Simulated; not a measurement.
# SiSnTeSe3: one candidate of a structure search, part 2 of 3

The task: take a trial cell of SiSnTeSe3 to zero force and stress.

DFT PBE, scalar-relativistic, plane waves, PAW. Earlier steps stand in the parts before.

### 3 A loose first relaxation

Contents of input.yaml:

```yaml
crystal:
  lattice:
    - [5.06191202, 0.0, 0.0]
    - [0.0, 5.06191202, 0.0]
    - [0.0, 0.0, 6.32974694]
  atoms:
    - { symbol: Si, position: [0.5, 0.5, 0.0] }
    - { symbol: Sn, position: [0.0, 0.0, 0.0] }
    - { symbol: Te, position: [0.0, 0.0, 0.5] }
    - { symbol: Se, position: [0.5, 0.0, 0.5] }
    - { symbol: Se, position: [0.0, 0.5, 0.5] }
    - { symbol: Se, position: [0.5, 0.5, 0.5] }
basis:
  ecutwfc: 420
kpoints:
  mp_grid: { grid: [4, 4, 4] }
hamiltonian:
  xc: pbe
scf:
  occupations: { method: gaussian, width: 0.1 }
  lower_state_search: "off"
output:
  forces: true
  stress: true
  eigenvalues: true
relax:
  adjacent_minimum: "off"
  f_tol: 0.04
  max_steps: 70
  cell: { stress_tol: 0.4 }
```

The run is started by

```
$ dft run input.yaml --threads 1 --pin off --max-ram 2560MiB --backend cpu --events-out ev --progress --plain --runs-dir out
```

Log:

```text
Warning: RAYON_NUM_THREADS=1 ignored (pool sized by the plan → 1); use --threads N
Engine: dft, aarch64-unknown-linux-gnu
Pseudopotentials: kind: paw
Pseudopotential: Si, paw, valence charge 4, recommended cutoff 420 eV (normal), Si.paw
Pseudopotential: Sn, paw, valence charge 14, recommended cutoff 420 eV (normal), Sn.paw
Pseudopotential: Te, paw, valence charge 16, recommended cutoff 420 eV (normal), Te.paw
Pseudopotential: Se, paw, valence charge 16, recommended cutoff 420 eV (normal), Se.paw
Functional definition: PBE
  parameter kappa = 0.804
  parameter beta = 0.06672455060314922
  exchange = pbe_x(kappa = kappa, mu = beta*pi^2/3)
  correlation = pbe_c(beta = beta)
Crystal: 6 atoms, lattice volume = 162.187 Å³
Basis set: ecut = 420 eV, 3177 PW (Γ), exchange–correlation on 72×72×90 points (8 copies of the dense FFT grid, shifted against one another)
Bands: 50, of which v1, the nominal top of the filled ones, is band 41 counted from 1 (40 counted from 0)
Symmetry: 16 space group operations
Space group: P4/mmm (ITA 123), of the structure as read, at distance tolerance 5.5e-5 Å
k-points: 18 of 64
Non-local potential: Si, projectors of the file, l = 0: 2, l = 1: 2, l = 2: 2
Non-local potential: Sn, projectors of the file, l = 0: 2, l = 1: 2, l = 2: 2, l = 3: 2
Non-local potential: Te, projectors of the file, l = 0: 2, l = 1: 2, l = 2: 2, l = 3: 2
Non-local potential: Se, projectors of the file, l = 0: 2, l = 1: 2, l = 2: 3, l = 3: 1
PAW form: soft (Blöchl's): semilocal exchange-correlation on the pseudo side does not see the compensation charge
PAW one-centre angular grid: Si, 110 points (default); XC on 64 Gauss nodes
PAW one-centre angular grid: Sn, 590 points (default); XC on 64 Gauss nodes
PAW one-centre angular grid: Te, 590 points (default); XC on 64 Gauss nodes
PAW one-centre angular grid: Se, 590 points (default); XC on 64 Gauss nodes
Initial density: superposition of atomic densities (neutral atoms: chi_scale 0, normalization atom), corrected by the library's trained network
Initial wavefunctions: pseudopotential atomic-orbital guess
Functional: x = pbe(κ = 0.804, μ = 0.2195149727645171), c = pbe(β = 0.06672455060314922)
SCF iter   1: F=—  HF=-30042.317942 eV  |F-HF|=—  |Δ(HF+E_count)|=         —  Δρ=4.20e-3  dr2=4.39e-2  ethr=1.77e-3  ⟨swp⟩=8.1  Hψ=3763  notcnv=0  defer=2
preconditioner: auto → Kerker (q_TF=auto, 2.435 Å⁻¹)  [metal: Δε(μ)=0.009 eV  Ē_g=8.758 eV  σ=0.100 eV  W_gap=0.05  n_scr=36 (ndim 8)  ℏωp=16.2 eV  f_vac=0.004  D(μ)=5.83/eV (n_scr^D=40)]
SCF iter   2: F=—  HF=-30042.312447 eV  |F-HF|=—  |Δ(HF+E_count)|=   5.49e-3  Δρ=2.65e-3  dr2=1.76e-2  ethr=5.35e-5  ⟨swp⟩=1.2  Hψ=1050  notcnv=0  defer=2
SCF iter   3: F=—  HF=-30042.309752 eV  |F-HF|=—  |Δ(HF+E_count)|=   2.70e-3  Δρ=7.15e-4  dr2=2.09e-3  ethr=2.15e-5  ⟨swp⟩=2.3  Hψ=1449  notcnv=0  defer=2
SCF iter   4: F=—  HF=-30042.308974 eV  |F-HF|=—  |Δ(HF+E_count)|=   7.78e-4  Δρ=3.75e-4  dr2=3.84e-4  ethr=2.54e-6  ⟨swp⟩=2.0  Hψ=1494  notcnv=0  defer=2
SCF iter   5: F=—  HF=-30042.309028 eV  |F-HF|=—  |Δ(HF+E_count)|=   5.35e-5  Δρ=1.62e-4  dr2=8.10e-5  ethr=4.69e-7  ⟨swp⟩=2.0  Hψ=1323  notcnv=0  defer=2
SCF iter   6: F=—  HF=-30042.309021 eV  |F-HF|=—  |Δ(HF+E_count)|=   6.77e-6  Δρ=7.91e-5  dr2=2.11e-5  ethr=9.88e-8  ⟨swp⟩=2.0  Hψ=1293  notcnv=0  defer=2
SCF iter   7: F=—  HF=-30042.309029 eV  |F-HF|=—  |Δ(HF+E_count)|=   8.18e-6  Δρ=2.88e-5  dr2=1.80e-6  ethr=2.57e-8  ⟨swp⟩=2.0  Hψ=1503  notcnv=0  defer=2
SCF iter   8: F=—  HF=-30042.309029 eV  |F-HF|=—  |Δ(HF+E_count)|=   3.04e-7  Δρ=1.14e-5  dr2=3.62e-7  ethr=2.19e-9  ⟨swp⟩=2.0  Hψ=1503  notcnv=0  defer=2
SCF iter   9: F=-30042.309029 eV  HF=-30042.309029 eV  |F-HF|=9.74e-9  |Δ(HF+E_count)|=   2.65e-7  Δρ=3.72e-6  dr2=3.14e-8  ethr=1.22e-10  ⟨swp⟩=9.8  Hψ=3925  notcnv=0
the search or the solves at the SCF's close seem to have found levels that the self-consistency loop had missed (the run counts 1). By its estimate they hold under 1e-12 electrons; where the run keeps them, the occupations were computed again with them
SCF 1 converged in 9 iterations: F = -30042.309029 eV  dr2 = 3.14e-8
relax step   1: F+E_penalty+E_count = -30042.30902893 eV  Δ(F+E_penalty+E_count) = +0.000e0 eV  max|allowed force component| = 4.181e-28 eV/Å  Δτ_max = 0.0000 Å  P = +9.773 GPa  Ω = 162.187 Å³  (9 SCF iters, dr2 threshold 1.00e-7 eV, accepted)
Crystal: 6 atoms, lattice volume = 176.745 Å³
Basis set: ecut = 420 eV, 3445 PW (Γ), exchange–correlation on 72×72×90 points (8 copies of the dense FFT grid, shifted against one another)
Initial density: handed on by an earlier stage of this run
Initial wavefunctions: those handed on with the density
iter 1 solved again at ethr=9.39e-4 eV; its pass at ethr=3.10e-3 eV (dr2=7.70e-1 eV) is discarded
SCF iter   1: F=—  HF=-30043.487622 eV  |F-HF|=—  |Δ(HF+E_count)|=         —  Δρ=7.73e-3  dr2=7.69e-1  ethr=9.39e-4  ⟨swp⟩=1.2  Hψ=5273  notcnv=0
preconditioner: auto → LDOS  [metal: Δε(μ)=0.014 eV  Ē_g=8.592 eV  σ=0.100 eV  W_gap=0.08  n_scr=40 (ndim 8)  ℏωp=15.8 eV  f_vac=0.016  D(μ)=4.55/eV (n_scr^D=28)  β→1.0]
SCF iter   2: F=—  HF=-30043.364850 eV  |F-HF|=—  |Δ(HF+E_count)|=   1.23e-1  Δρ=3.40e-3  dr2=5.19e-2  ethr=9.38e-4  ⟨swp⟩=3.1  Hψ=1142  notcnv=0
SCF iter   3: F=—  HF=-30043.358350 eV  |F-HF|=—  |Δ(HF+E_count)|=   6.50e-3  Δρ=1.07e-3  dr2=3.64e-3  ethr=6.33e-5  ⟨swp⟩=2.0  Hψ=1763  notcnv=0  defer=15
SCF iter   4: F=—  HF=-30043.355833 eV  |F-HF|=—  |Δ(HF+E_count)|=   2.52e-3  Δρ=5.42e-4  dr2=1.58e-3  ethr=4.43e-6  ⟨swp⟩=2.0  Hψ=1597  notcnv=0  defer=15
SCF iter   5: F=—  HF=-30043.355427 eV  |F-HF|=—  |Δ(HF+E_count)|=   4.06e-4  Δρ=2.73e-4  dr2=3.18e-4  ethr=1.93e-6  ⟨swp⟩=2.0  Hψ=1482  notcnv=0  defer=15
SCF iter   6: F=—  HF=-30043.355311 eV  |F-HF|=—  |Δ(HF+E_count)|=   1.16e-4  Δρ=5.63e-5  dr2=1.64e-5  ethr=3.88e-7  ⟨swp⟩=2.0  Hψ=1570  notcnv=0  defer=15
SCF iter   7: F=—  HF=-30043.355305 eV  |F-HF|=—  |Δ(HF+E_count)|=   5.93e-6  Δρ=1.62e-5  dr2=6.79e-7  ethr=2.01e-8  ⟨swp⟩=2.0  Hψ=1588  notcnv=0  defer=15
SCF iter   8: F=-30043.355305 eV  HF=-30043.355305 eV  |F-HF|=2.25e-8  |Δ(HF+E_count)|=   6.36e-8  Δρ=4.08e-6  dr2=4.58e-8  ethr=7.32e-10  ⟨swp⟩=10.3  Hψ=4220  notcnv=0
SCF 2 converged in 8 iterations: F = -30043.355305 eV  dr2 = 4.58e-8
relax step   2: F+E_penalty+E_count = -30043.35530525 eV  Δ(F+E_penalty+E_count) = -1.046e0 eV  max|allowed force component| = 8.710e-31 eV/Å  Δτ_max = 0.0000 Å  P = +2.807 GPa  Ω = 176.745 Å³  energy of the carried Pulay correction = -1.536e-3 eV  (8 SCF iters, dr2 threshold 6.00e-7 eV, accepted)
Crystal: 6 atoms, lattice volume = 179.996 Å³
Basis set: ecut = 420 eV, 3513 PW (Γ), exchange–correlation on 72×72×90 points (8 copies of the dense FFT grid, shifted against one another)
iter 1 solved again at ethr=1.53e-4 eV; its pass at ethr=3.10e-3 eV (dr2=1.25e-1 eV) is discarded
SCF iter   1: F=—  HF=-30043.725311 eV  |F-HF|=—  |Δ(HF+E_count)|=         —  Δρ=3.80e-3  dr2=1.25e-1  ethr=1.53e-4  ⟨swp⟩=1.4  Hψ=5140  notcnv=0
preconditioner: auto → LDOS  [metal: Δε(μ)=0.009 eV  Ē_g=8.348 eV  σ=0.100 eV  W_gap=0.05  n_scr=40 (ndim 8)  ℏωp=15.7 eV  f_vac=0.021  D(μ)=5.78/eV (n_scr^D=40)  β→1.0]
SCF iter   2: F=—  HF=-30043.705769 eV  |F-HF|=—  |Δ(HF+E_count)|=   1.95e-2  Δρ=1.70e-3  dr2=1.10e-2  ethr=1.53e-4  ⟨swp⟩=2.0  Hψ=1111  notcnv=0
SCF iter   3: F=—  HF=-30043.704238 eV  |F-HF|=—  |Δ(HF+E_count)|=   1.53e-3  Δρ=6.68e-4  dr2=2.70e-3  ethr=1.34e-5  ⟨swp⟩=2.0  Hψ=1626  notcnv=0
SCF iter   4: F=—  HF=-30043.703658 eV  |F-HF|=—  |Δ(HF+E_count)|=   5.80e-4  Δρ=3.88e-4  dr2=7.15e-4  ethr=3.29e-6  ⟨swp⟩=2.0  Hψ=1577  notcnv=0
SCF iter   5: F=—  HF=-30043.703471 eV  |F-HF|=—  |Δ(HF+E_count)|=   1.87e-4  Δρ=1.33e-4  dr2=6.94e-5  ethr=8.72e-7  ⟨swp⟩=2.0  Hψ=1614  notcnv=0
SCF iter   6: F=—  HF=-30043.703428 eV  |F-HF|=—  |Δ(HF+E_count)|=   4.32e-5  Δρ=3.48e-5  dr2=5.48e-6  ethr=8.46e-8  ⟨swp⟩=2.0  Hψ=1671  notcnv=0
SCF iter   7: F=-30043.703424 eV  HF=-30043.703424 eV  |F-HF|=1.79e-7  |Δ(HF+E_count)|=   3.97e-6  Δρ=1.52e-5  dr2=5.73e-7  ethr=7.32e-10  ⟨swp⟩=6.9  Hψ=5589  notcnv=0
SCF 3 converged in 7 iterations: F = -30043.703424 eV  dr2 = 5.73e-7
relax step   3: F+E_penalty+E_count = -30043.70342377 eV  Δ(F+E_penalty+E_count) = -3.481e-1 eV  max|allowed force component| = 1.824e-30 eV/Å  Δτ_max = 0.0000 Å  P = +0.840 GPa  Ω = 179.996 Å³  energy of the carried Pulay correction = -1.906e-3 eV  (7 SCF iters, dr2 threshold 6.00e-7 eV, accepted)
Crystal: 6 atoms, lattice volume = 180.069 Å³
Basis set: ecut = 420 eV, 3543 PW (Γ), exchange–correlation on 72×72×90 points (8 copies of the dense FFT grid, shifted against one another)
iter 1 solved again at ethr=1.01e-5 eV; its pass at ethr=3.10e-3 eV (dr2=8.29e-3 eV) is discarded
SCF iter   1: F=—  HF=-30043.739765 eV  |F-HF|=—  |Δ(HF+E_count)|=         —  Δρ=1.83e-3  dr2=8.47e-3  ethr=1.01e-5  ⟨swp⟩=2.8  Hψ=5455  notcnv=0
preconditioner: auto → LDOS  [metal: Δε(μ)=0.052 eV  Ē_g=8.298 eV  σ=0.100 eV  W_gap=0.28  n_scr=32 (ndim 8)  ℏωp=15.7 eV  f_vac=0.020  D(μ)=6.27/eV (n_scr^D=48)  β→1.0]
SCF iter   2: F=—  HF=-30043.737663 eV  |F-HF|=—  |Δ(HF+E_count)|=   2.10e-3  Δρ=5.23e-4  dr2=5.91e-4  ethr=1.01e-5  ⟨swp⟩=2.2  Hψ=1560  notcnv=0
SCF iter   3: F=—  HF=-30043.737690 eV  |F-HF|=—  |Δ(HF+E_count)|=   2.66e-5  Δρ=2.27e-4  dr2=1.98e-4  ethr=7.21e-7  ⟨swp⟩=2.0  Hψ=1647  notcnv=0
SCF iter   4: F=—  HF=-30043.737621 eV  |F-HF|=—  |Δ(HF+E_count)|=   6.92e-5  Δρ=1.19e-4  dr2=6.12e-5  ethr=2.41e-7  ⟨swp⟩=2.0  Hψ=1611  notcnv=0
SCF iter   5: F=—  HF=-30043.737613 eV  |F-HF|=—  |Δ(HF+E_count)|=   7.70e-6  Δρ=5.40e-5  dr2=1.23e-5  ethr=7.47e-8  ⟨swp⟩=2.0  Hψ=1557  notcnv=0
SCF iter   6: F=—  HF=-30043.737610 eV  |F-HF|=—  |Δ(HF+E_count)|=   2.37e-6  Δρ=1.95e-5  dr2=2.31e-6  ethr=1.51e-8  ⟨swp⟩=2.0  Hψ=1633  notcnv=0
SCF iter   7: F=-30043.737610 eV  HF=-30043.737610 eV  |F-HF|=9.11e-8  |Δ(HF+E_count)|=   2.91e-7  Δρ=7.07e-6  dr2=2.44e-7  ethr=7.32e-10  ⟨swp⟩=7.6  Hψ=4322  notcnv=0
SCF 4 converged in 7 iterations: F = -30043.737610 eV  dr2 = 2.44e-7
relax step   4: F+E_penalty+E_count = -30043.73761010 eV  Δ(F+E_penalty+E_count) = -3.419e-2 eV  max|allowed force component| = 8.382e-31 eV/Å  Δτ_max = 0.0000 Å  P = +0.448 GPa  Ω = 180.069 Å³  energy of the carried Pulay correction = -1.943e-3 eV  (7 SCF iters, dr2 threshold 6.00e-7 eV, accepted)
Crystal: 6 atoms, lattice volume = 183.152 Å³
Basis set: ecut = 420 eV, 3591 PW (Γ), exchange–correlation on 72×72×90 points (8 copies of the dense FFT grid, shifted against one another)
iter 1 solved again at ethr=8.99e-6 eV; its pass at ethr=3.10e-3 eV (dr2=7.37e-3 eV) is discarded
SCF iter   1: F=—  HF=-30043.747838 eV  |F-HF|=—  |Δ(HF+E_count)|=         —  Δρ=9.39e-4  dr2=7.36e-3  ethr=8.99e-6  ⟨swp⟩=2.3  Hψ=4973  notcnv=0
preconditioner: auto → LDOS  [metal: Δε(μ)=0.026 eV  Ē_g=8.237 eV  σ=0.100 eV  W_gap=0.14  n_scr=32 (ndim 8)  ℏωp=15.5 eV  f_vac=0.022  D(μ)=6.07/eV (n_scr^D=40)  β→1.0]
SCF iter   2: F=—  HF=-30043.746297 eV  |F-HF|=—  |Δ(HF+E_count)|=   1.54e-3  Δρ=5.68e-4  dr2=1.55e-3  ethr=8.98e-6  ⟨swp⟩=2.0  Hψ=1060  notcnv=0
SCF iter   3: F=—  HF=-30043.746150 eV  |F-HF|=—  |Δ(HF+E_count)|=   1.48e-4  Δρ=3.66e-4  dr2=7.25e-4  ethr=1.89e-6  ⟨swp⟩=2.0  Hψ=1635  notcnv=0
SCF iter   4: F=—  HF=-30043.745971 eV  |F-HF|=—  |Δ(HF+E_count)|=   1.79e-4  Δρ=1.37e-4  dr2=9.35e-5  ethr=8.84e-7  ⟨swp⟩=2.0  Hψ=1632  notcnv=0
SCF iter   5: F=—  HF=-30043.745951 eV  |F-HF|=—  |Δ(HF+E_count)|=   2.02e-5  Δρ=2.93e-5  dr2=2.10e-6  ethr=1.14e-7  ⟨swp⟩=2.0  Hψ=1646  notcnv=0
SCF iter   6: F=-30043.745952 eV  HF=-30043.745952 eV  |F-HF|=1.94e-7  |Δ(HF+E_count)|=   9.19e-7  Δρ=1.08e-5  dr2=2.51e-7  ethr=7.32e-10  ⟨swp⟩=8.7  Hψ=4679  notcnv=0
the search or the solves at the SCF's close seem to have found levels that the self-consistency loop had missed (the run counts 1). By its estimate they hold under 1e-12 electrons; where the run keeps them, the occupations were computed again with them
SCF 5 converged in 6 iterations: F = -30043.745952 eV  dr2 = 2.51e-7
relax step   5: F+E_penalty+E_count = -30043.74595201 eV  Δ(F+E_penalty+E_count) = -8.342e-3 eV  max|allowed force component| = 1.012e-29 eV/Å  Δτ_max = 0.0000 Å  P = -0.203 GPa  Ω = 183.152 Å³  energy of the carried Pulay correction = -2.232e-3 eV  (6 SCF iters, dr2 threshold 6.00e-7 eV, accepted)
Basis set: ecut = 420 eV, 3591 PW (Γ), exchange–correlation on 80×80×80 points (8 copies of the dense FFT grid, shifted against one another)
Initial wavefunctions: pseudopotential atomic-orbital guess (no wavefunctions were taken with the density)
iter 1 solved again at ethr=2.56e-7 eV; its pass at ethr=3.10e-3 eV (dr2=2.10e-4 eV) is discarded
SCF iter   1: F=—  HF=-30043.734689 eV  |F-HF|=—  |Δ(HF+E_count)|=         —  Δρ=9.82e-4  dr2=4.34e-5  ethr=2.56e-7  ⟨swp⟩=3.3  Hψ=5767  notcnv=0
preconditioner: auto → LDOS  [metal: Δε(μ)=0.043 eV  Ē_g=8.222 eV  σ=0.100 eV  W_gap=0.24  n_scr=32 (ndim 8)  ℏωp=15.5 eV  f_vac=0.024  D(μ)=6.05/eV (n_scr^D=40)  β→1.0]
SCF iter   2: F=—  HF=-30043.749542 eV  |F-HF|=—  |Δ(HF+E_count)|=   1.49e-2  Δρ=2.97e-5  dr2=2.83e-6  ethr=5.30e-8  ⟨swp⟩=2.9  Hψ=1762  notcnv=0
SCF iter   3: F=—  HF=-30043.749539 eV  |F-HF|=—  |Δ(HF+E_count)|=   2.70e-6  Δρ=1.28e-5  dr2=3.65e-7  ethr=3.45e-9  ⟨swp⟩=2.0  Hψ=1647  notcnv=0
SCF iter   4: F=—  HF=-30043.749539 eV  |F-HF|=—  |Δ(HF+E_count)|=   1.04e-8  Δρ=6.10e-6  dr2=1.60e-7  ethr=4.45e-10  ⟨swp⟩=2.0  Hψ=1646  notcnv=0
SCF iter   5: F=—  HF=-30043.749539 eV  |F-HF|=—  |Δ(HF+E_count)|=   3.94e-8  Δρ=3.27e-6  dr2=4.60e-8  ethr=1.96e-10  ⟨swp⟩=2.0  Hψ=1134  notcnv=0
SCF iter   6: F=—  HF=-30043.749539 eV  |F-HF|=—  |Δ(HF+E_count)|=   3.42e-9  Δρ=9.60e-7  dr2=4.51e-9  ethr=5.60e-11  ⟨swp⟩=2.0  Hψ=1558  notcnv=0
SCF iter   7: F=-30043.749539 eV  HF=-30043.749539 eV  |F-HF|=2.22e-10  |Δ(HF+E_count)|=  6.91e-10  Δρ=3.10e-7  dr2=5.61e-10  ethr=4.68e-12  ⟨swp⟩=5.2  Hψ=3306  notcnv=0
SCF 6 converged in 7 iterations: F = -30043.749539 eV  dr2 = 5.61e-10
relax step   6: F+E_penalty+E_count = -30043.74953916 eV  Δ(F+E_penalty+E_count) = -3.587e-3 eV  max|allowed force component| = 5.128e-30 eV/Å  Δτ_max = 0.0000 Å  P = -0.178 GPa  Ω = 183.152 Å³  stress off target by 2.80e-1 GPa  SCF on the basis re-selected at this cell (its energy is not comparable with the rows above)  (7 SCF iters)
basis re-selected at this cell: Δ(F+E_penalty+E_count) = -3.587e-3 eV, ΔP = +0.025 GPa vs the last step (what re-selecting the basis moved, of the pressure what is left beyond the Pulay correction that the steps carried, after the strain that the cell walked since its last selection, with what the two solves' SCF thresholds leave and, on support functions, any second-order correction that the steps lacked; it is no measure of the basis error at this ecutwfc). The dense FFT grid was sized anew with the basis: this SCF ran on 40×40×40 points, the steps before it on 36×36×45, so part of this shift can come from that change (see relax.cell in the input reference). This SCF's stress stands 2.80e-1 GPa from its target on what of the cell is left free (relax.cell.stress_tol is 4.00e-1 GPa) and its largest allowed force component is 5.13e-30 eV/Å (relax.f_tol is 4.00e-2 eV/Å): within both
SCF converged after 7 iterations
Free energy (F): -30043.749539 eV
Harris-Foulkes:  -30043.749539 eV  (|F-HF|=2.22e-10)
Internal energy: -30043.719274 eV  (E = F + TS)
E sigma→0 (E₀):  -30043.734407 eV
Entropy (-TS):   -0.030265 eV (-5.044 meV/atom)
Fermi energy:    6.716280 eV
--- Per-component energies (eV) ---
  E_band       = -1666.985767
  E_kinetic    = 749.223691
  E_local      = -12011.808350  (includes V_loc(G=0)·N_el)
  E_nonlocal   = -2101.073456
  E_hartree    = 6154.341196
  E_xc         = -869.325422
  E_vxc        = -533.661104  (∫ρ·V_xc dr)
  E_paw        = -15042.608093  (= ΣΔE_a)
  E_vpaw       = -78.348277  (= ΣTr[D̂ρ^β])
  E_aug_tail   = -0.001913  (compensation charges beyond the density's cutoff)
  E_ewald      = -6922.466928
  E_smearing   = -0.030265  (= −TS)
  E_closure    = -0.000000  (closes the sum)
  Σ components = -30043.749539   (vs F -30043.749539, Δ=0.00e0)
--- Forces (eV/Å), atoms counted from 1 ---
  atom   1  Si    -0.00000000     0.00000000     0.00000000
  atom   2  Sn    -0.00000000    -0.00000000     0.00000000
  atom   3  Te    -0.00000000     0.00000000     0.00000000
  atom   4  Se     0.00000000     0.00000000     0.00000000
  atom   5  Se     0.00000000     0.00000000     0.00000000
  atom   6  Se    -0.00000000     0.00000000     0.00000000
  max |Σ_I F_I| component: 7.89e-30 eV/Å
--- Stress (GPa, compression-positive) ---
       -0.280409      -0.000000      -0.000000
       -0.000000      -0.280409      -0.000000
       -0.000000      -0.000000       0.027108
  P = ⅓ Tr σ = -0.1779 GPa (-1.779 kbar)
--- Band table (eV; the first three rows and the last of 18) ---
  k-point 0: bands = ["-41.8295", "-41.8278", "-41.7215", "-41.7215", "-41.6868", "-41.3177", "-41.3177", "-41.3173", "-41.3172", "-41.1630", "-41.1630", "-41.1485", "-41.1485", "-41.1029", "-41.1026", "-30.7180", "-30.7177", "-30.6386", "-30.6386", "-30.6257", "-15.1014", "-15.0705", "-15.0705", "-15.0631", "-15.0619", "-8.2869", "-5.8742", "-5.7005", "-2.9142", "-0.0677", "0.2647", "0.2647", "1.3391", "1.4393", "2.4233", "2.4233", "3.0919", "5.1664", "6.4047", "6.4397", "6.4397", "8.9258", "8.9258", "9.7411", "9.7411", "10.1406", "10.4900", "10.4900", "10.8705", "10.9757"]
  k-point 1: bands = ["-41.8295", "-41.8278", "-41.7215", "-41.7215", "-41.6868", "-41.3177", "-41.3177", "-41.3173", "-41.3172", "-41.1630", "-41.1630", "-41.1485", "-41.1485", "-41.1029", "-41.1026", "-30.7180", "-30.7177", "-30.6386", "-30.6386", "-30.6255", "-15.1007", "-15.0708", "-15.0708", "-15.0631", "-15.0619", "-8.2745", "-5.8726", "-5.6784", "-2.8569", "-0.8758", "0.2950", "0.2950", "0.5257", "2.4420", "2.4420", "2.8673", "4.5321", "5.0702", "6.1154", "6.1154", "6.3843", "8.8077", "8.8077", "9.0947", "9.5869", "9.5869", "10.2422", "10.9347", "11.3140", "11.3140"]
  k-point 2: bands = ["-41.8295", "-41.8278", "-41.7215", "-41.7215", "-41.6868", "-41.3177", "-41.3177", "-41.3173", "-41.3172", "-41.1630", "-41.1630", "-41.1485", "-41.1485", "-41.1029", "-41.1026", "-30.7180", "-30.7177", "-30.6386", "-30.6386", "-30.6253", "-15.1001", "-15.0711", "-15.0711", "-15.0631", "-15.0619", "-8.2619", "-5.8710", "-5.6556", "-2.7766", "-1.3859", "0.1034", "0.3262", "0.3262", "2.4612", "2.4612", "4.2130", "4.9807", "5.8471", "5.8471", "6.2205", "6.9389", "7.1810", "8.3717", "8.6764", "8.6764", "9.4988", "9.4988", "10.3623", "11.5670", "11.5670"]
  k-point 17: bands = ["-41.8294", "-41.8273", "-41.7215", "-41.7215", "-41.6866", "-41.3178", "-41.3178", "-41.3175", "-41.3175", "-41.1630", "-41.1630", "-41.1485", "-41.1485", "-41.1028", "-41.1028", "-30.7181", "-30.7179", "-30.6386", "-30.6386", "-30.6253", "-15.0999", "-15.0712", "-15.0712", "-15.0626", "-15.0621", "-6.7405", "-6.4476", "-6.4476", "-5.5012", "-0.7408", "-0.3767", "3.6613", "3.6613", "4.5685", "4.7617", "4.7617", "4.9220", "5.0400", "5.4200", "5.4200", "5.4404", "5.6042", "6.4444", "6.9596", "6.9596", "7.3733", "8.3285", "9.3276", "9.3276", "12.6958"]
--- Relaxed structure (5 steps of the walk, 5 accepted, 1 SCFs on fresh bases) ---
  F+E_penalty+E_count = -30043.74953916 eV   max|allowed force component| = 5.128e-30 eV/Å   (the final SCF, on the basis selected at the relaxed cell)
  cell:  # Å, volume = 183.1524 Å³
    - [5.570569456680149, -4.580860938139527e-34, 1.703297939725778e-32]
    - [-4.580860938139527e-34, 5.570569456680149, 2.058594214273678e-33]
    - [2.3534553809752803e-32, 2.574201285406876e-33, 5.902194779237148]
  atoms:
    - { symbol: Si, position: [0.49999999999999994, 0.49999999999999994, 0.0] }
    - { symbol: Sn, position: [-1.5055936198800143e-33, 1.241001776793881e-35, 5.271098971615262e-82] }
    - { symbol: Te, position: [-4.572281087866998e-34, 9.237846310041317e-36, 0.49999999999999994] }
    - { symbol: Se, position: [0.49999999999999994, -6.46045460898308e-36, 0.49999999999999994] }
    - { symbol: Se, position: [1.9679643155580132e-33, 0.49999999999999994, 0.49999999999999994] }
    - { symbol: Se, position: [0.49999999999999994, 0.49999999999999994, 0.49999999999999994] }
```

Wall time 73 s (1 thread of Arm Neoverse V1, shared host); peak memory 0.51 GiB.

The steps of the relaxation:

| step | energy from step 1 (eV/cell) | largest force component (eV/Å) | pressure (GPa) | volume (Å³) |
| --- | --- | --- | --- | --- |
| 1 | 0.0000 | 0.0000 | 9.77 | 162.19 |
| 2 | -1.0463 | 0.0000 | 2.81 | 176.74 |
| 3 | -1.3944 | 0.0000 | 0.84 | 180.00 |
| 4 | -1.4286 | 0.0000 | 0.45 | 180.07 |
| 5 | -1.4369 | 0.0000 | -0.20 | 183.15 |
| 6 | -1.4405 | 0.0000 | -0.18 | 183.15 |

Step 1 is the start. Step 6 repeats the geometry before it on a plane-wave basis chosen anew for that cell, so its energy need not be comparable with the rows above.

|  | before | after | change |
| --- | --- | --- | --- |
| a (Å) | 5.062 | 5.571 | +10.0 % |
| b (Å) | 5.062 | 5.571 | +10.0 % |
| c (Å) | 6.330 | 5.902 | -6.8 % |
| volume (Å³/atom) | 27.03 | 30.53 | +12.9 % |
| shortest distance (Å) | 2.531 | 2.785 | +10.0 % |
| space group (0.01 Å) | P4/mmm | P4/mmm | same |

Forces and stress were held to the start's 16 operations: a distortion of lower symmetry was not tested.

(Part 2 of 3 ends here.)
